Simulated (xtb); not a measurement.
# C5H5B (BCp) at 3 levels

Wanted: a comparison of 3 runs (GFN2-xTB, GFN0-xTB, GFN1-xTB) of C5H5B (BCp). 

The calculation is run with xtb 6.7.1.

8 further runs of the same task are left out: 8 set aside as unsound or not needed.

## 1. The system as given

C5H5B has 11 atoms, charge 0, and is taken as a singlet. As SMILES, `c12->[B+]345<-c1c->3[cH-]->4c->52`. The C4–H9 distance was set to 1.612 Å, away from the relaxed value. At this shape a bond of the SMILES string is far longer than usual.

Bond lengths: B1–C3 1.821 Å, C2–C3 1.406 Å, C3–C4 1.406 Å, B1–C5 1.821 Å, C4–C5 1.406 Å, C2–C6 1.406 Å, C5–C6 1.406 Å, C2–H7 1.075 Å, C3–H8 1.075 Å, C5–H10 1.075 Å, C6–H11 1.075 Å. Some angles: B1–C3–C2 67.3°, B1–C3–C4 67.3°, C2–C3–C4 108.0°, C3–B1–C5 77.3°, C3–C2–C6 108.0°, C3–C4–C5 108.0°, B1–C5–C4 67.3°, B1–C5–C6 67.3°, C4–C5–C6 108.0°, C2–C6–C5 108.0°. A long bond or contact: C4–H9 1.612 Å.

## 2. Energy and gradient at GFN2-xTB (run 1)

The input, struc.xyz:

```xyz
11
C5H5B
B     -0.55741     0.06028    -1.21660
C     -1.43792     0.82456     0.18226
C     -0.06911     1.14584     0.16108
C      0.65945    -0.05622     0.13452
C     -0.25921    -1.12072     0.13651
C     -1.55549    -0.57631     0.16687
H     -2.25164     1.52700     0.18289
H      0.34570     2.13752     0.14479
H      2.26468    -0.19155     0.07029
H     -0.01436    -2.16669     0.09759
H     -2.47518    -1.13262     0.15392
```

Command:

```console
xtb struc.xyz --grad > run.log
```

Output:

```text
* xtb version 6.7.1
[...]
          :  # basis functions                  29          :
[...]
          :  # electrons                        28          :
[...]
          :  Hamiltonian                  GFN2-xTB          :
[...]
          :  net charge                          0          :
          :  unpaired electrons                  0          :
[...]
   *** convergence criteria satisfied after 10 iterations ***
[...]
         ::                     SUMMARY                     ::
         :::::::::::::::::::::::::::::::::::::::::::::::::::::
         :: total energy             -14.263908921328 Eh    ::
         :: gradient norm              0.110704056155 Eh/a0 ::
         :: HOMO-LUMO gap              1.969865597924 eV    ::
         ::.................................................::
         :: SCC energy               -14.501307646116 Eh    ::
         :: -> isotropic ES            0.004722969740 Eh    ::
         :: -> anisotropic ES         -0.004388323199 Eh    ::
         :: -> anisotropic XC          0.000286843897 Eh    ::
         :: -> dispersion             -0.006633747851 Eh    ::
         :: repulsion energy           0.237398724788 Eh    ::
         :: add. restraining           0.000000000000 Eh    ::
         :: total charge               0.000000000000 e     ::
         :::::::::::::::::::::::::::::::::::::::::::::::::::::
[...]
        14        2.0000           -0.2906702              -7.9095 (HOMO)
        15                         -0.2182790              -5.9397 (LUMO)
[...]
     #   Z          covCN         q      C6AA      α(0)
     1   5 B        3.899     0.053    21.784     7.521
     2   6 C        3.808    -0.030    21.112     6.541
     3   6 C        3.809    -0.028    21.071     6.534
     4   6 C        2.958     0.005    27.920     8.667
     5   6 C        3.809    -0.028    21.072     6.534
     6   6 C        3.808    -0.030    21.112     6.541
     7   1 H        0.926     0.029     2.607     2.525
     8   1 H        0.926     0.030     2.581     2.512
     9   1 H        0.078    -0.058    10.646     5.964
    10   1 H        0.926     0.030     2.580     2.512
    11   1 H        0.926     0.029     2.607     2.525
[...]
          | TOTAL ENERGY              -14.263908921328 Eh   |
          | GRADIENT NORM               0.110704056155 Eh/α |
          | HOMO-LUMO GAP               1.969865597924 eV   |
           -------------------------------------------------
[...]
```

Standard error:

```text
normal termination of xtb
```

Run time: 0.029 s. Hardware: 1 thread of Intel Xeon 6975P-C (Granite Rapids), shared host.

## 3. Energy and gradient at GFN0-xTB (run 2)

The input, input.xyz:

```xyz
11

B     -0.55740600     0.06027600    -1.21660200
C     -1.43791600     0.82455600     0.18225800
C     -0.06910600     1.14583600     0.16107800
C      0.65945400    -0.05622400     0.13451800
C     -0.25920600    -1.12072400     0.13650800
C     -1.55548600    -0.57631400     0.16686800
H     -2.25163600     1.52699600     0.18288800
H      0.34570400     2.13751600     0.14478800
H      2.26468000    -0.19155000     0.07029000
H     -0.01435600    -2.16669400     0.09758800
H     -2.47517600    -1.13262400     0.15391800
```

Command:

```console
xtb --grad --gfn 0 --json -- input.xyz > out.txt
```

Output:

```text
* xtb version 6.7.1
[...]
          :  # basis functions                  34          :
[...]
          :  # electrons                        28          :
[...]
 Zeroth order Hamiltonian       ...        0 min,  0.000 sec ( 11.792%)
[...]
         ::                     SUMMARY                     ::
         :::::::::::::::::::::::::::::::::::::::::::::::::::::
         :: total energy             -14.367604421423 Eh    ::
         :: gradient norm              0.103506368450 Eh/a0 ::
         :: HOMO-LUMO gap              1.469724465821 eV    ::
         ::.................................................::
         :: H0 energy                -14.559221166104 Eh    ::
         :: repulsion energy           0.243518719557 Eh    ::
         :: electrostat energy        -0.007966417102 Eh    ::
         :: -> Gsolv                   0.000000000000 Eh    ::
         ::    -> Gsasa                0.000000000000 Eh    ::
         ::    -> Gshift               0.000000000000 Eh    ::
         :: dispersion energy         -0.003114864520 Eh    ::
         :: short-range corr.         -0.040820693254 Eh    ::
         :: add. restraining           0.000000000000 Eh    ::
         :: total charge              -0.000000000000 e     ::
         :::::::::::::::::::::::::::::::::::::::::::::::::::::
[...]
        14        2.0000           -0.3236017              -8.8056 (HOMO)
        15                         -0.2695903              -7.3359 (LUMO)
[...]
     #   Z          covCN         q      C6AA      α(0)
     1   5 B        3.899    -0.121    36.972     9.699
     2   6 C        3.808    -0.044    23.905     7.045
     3   6 C        3.809     0.013    22.795     6.880
     4   6 C        2.958    -0.083    31.677     9.203
     5   6 C        3.809     0.013    22.797     6.880
     6   6 C        3.808    -0.044    23.902     7.045
     7   1 H        0.926     0.063     2.166     2.302
     8   1 H        0.926     0.055     2.261     2.351
     9   1 H        0.078     0.031     6.397     4.623
    10   1 H        0.926     0.055     2.260     2.351
    11   1 H        0.926     0.063     2.167     2.302
[...]
          | TOTAL ENERGY              -14.367604421423 Eh   |
          | GRADIENT NORM               0.103506368450 Eh/α |
          | HOMO-LUMO GAP               1.469724465821 eV   |
           -------------------------------------------------
[...]
```

Standard error:

```text
normal termination of xtb
```

It took 0.025 s on 1 thread of Intel Xeon 6975P-C (Granite Rapids), shared host.

## 4. Energy and forces at GFN1-xTB (run 3)

The input, struc.xyz:

```xyz
11
start
B     -0.557406     0.060276    -1.216602
C     -1.437916     0.824556     0.182258
C     -0.069106     1.145836     0.161078
C      0.659454    -0.056224     0.134518
C     -0.259206    -1.120724     0.136508
C     -1.555486    -0.576314     0.166868
H     -2.251636     1.526996     0.182888
H      0.345704     2.137516     0.144788
H      2.264680    -0.191550     0.070290
H     -0.014356    -2.166694     0.097588
H     -2.475176    -1.132624     0.153918
```

Command:

```console
xtb --gfn 1 --grad -- struc.xyz > struc.out 2> xtb.err
```

Output:

```text
* xtb version 6.7.1
[...]
          :  # basis functions                  34          :
[...]
          :  # electrons                        28          :
[...]
          :  Hamiltonian                  GFN1-xTB          :
[...]
          :  net charge                          0          :
          :  unpaired electrons                  0          :
[...]
   *** convergence criteria satisfied after 9 iterations ***
[...]
         ::                     SUMMARY                     ::
         :::::::::::::::::::::::::::::::::::::::::::::::::::::
         :: total energy             -14.479200894368 Eh    ::
         :: gradient norm              0.140359222901 Eh/a0 ::
         :: HOMO-LUMO gap              3.435588937017 eV    ::
         ::.................................................::
         :: SCC energy               -14.708447754665 Eh    ::
         :: -> electrostatic           0.003619244454 Eh    ::
         :: repulsion energy           0.233044632337 Eh    ::
         :: dispersion energy         -0.003797772040 Eh    ::
         :: halogen bond corr.         0.000000000000 Eh    ::
         :: add. restraining           0.000000000000 Eh    ::
         :: total charge               0.000000000000 e     ::
         :::::::::::::::::::::::::::::::::::::::::::::::::::::
[...]
        14        2.0000           -0.3577509              -9.7349 (HOMO)
        15                         -0.2314954              -6.2993 (LUMO)
[...]
     #   Z sym  total        # sym  WBO       # sym  WBO       # sym  WBO
 ---------------------------------------------------------------------------
     1   5 B    1.923 --     5 C    0.378     6 C    0.378     3 C    0.378
                             2 C    0.378     4 C    0.376
     2   6 C    3.981 --     6 C    1.268     3 C    1.259     7 H    0.974
                             1 B    0.378
     3   6 C    3.981 --     4 C    1.270     2 C    1.259     8 H    0.976
                             1 B    0.378
     4   6 C    3.945 --     3 C    1.270     5 C    1.270     9 H    0.931
                             1 B    0.376
     5   6 C    3.981 --     4 C    1.270     6 C    1.259    10 H    0.976
                             1 B    0.378
     6   6 C    3.981 --     2 C    1.268     5 C    1.259    11 H    0.974
                             1 B    0.378
     7   1 H    1.009 --     2 C    0.974
[...]
          | TOTAL ENERGY              -14.479200894368 Eh   |
          | GRADIENT NORM               0.140359222901 Eh/α |
          | HOMO-LUMO GAP               3.435588937017 eV   |
           -------------------------------------------------
[...]
```

Standard error:

```text
normal termination of xtb
```

It took 0.03 s on 1 thread of Intel Xeon 6975P-C (Granite Rapids), shared host.

## 5. The series

```csv
run,level,energy (Eh),dipole moment (D),HOMO energy (eV),LUMO energy (eV),wall time
1,GFN2-xTB,-14.263909,3.49,-7.91,-5.94,0.029 s
2,GFN0-xTB,-14.367604,2.41,-8.81,-7.34,0.025 s
3,GFN1-xTB,-14.479201,2.92,-9.73,-6.30,0.03 s
```

## 6. Summary of results

| quantity | value |
| --- | --- |
| run 3: total energy | -14.47920 Eh |
| run 3: dipole moment | 2.92 D |
| run 3: HOMO energy | -9.73 eV |
| run 3: LUMO energy | -6.30 eV |
| run 3: HOMO–LUMO gap | 3.44 eV |
| run 3: dispersion energy | -9.97 kJ/mol |
| run 3: largest force on an atom | 4.985 eV/Å |

What this shows: The dipole moment (its size) runs from 2.41 D (GFN0-xTB) to 3.49 D (GFN2-xTB). The HOMO–LUMO gap runs from 1.47 eV (GFN0-xTB) to 3.44 eV (GFN1-xTB). Force-field and semi-empirical energies have zeros of their own, so their totals don't compare. All runs together took 0.084 s, the longest 0.03 s.
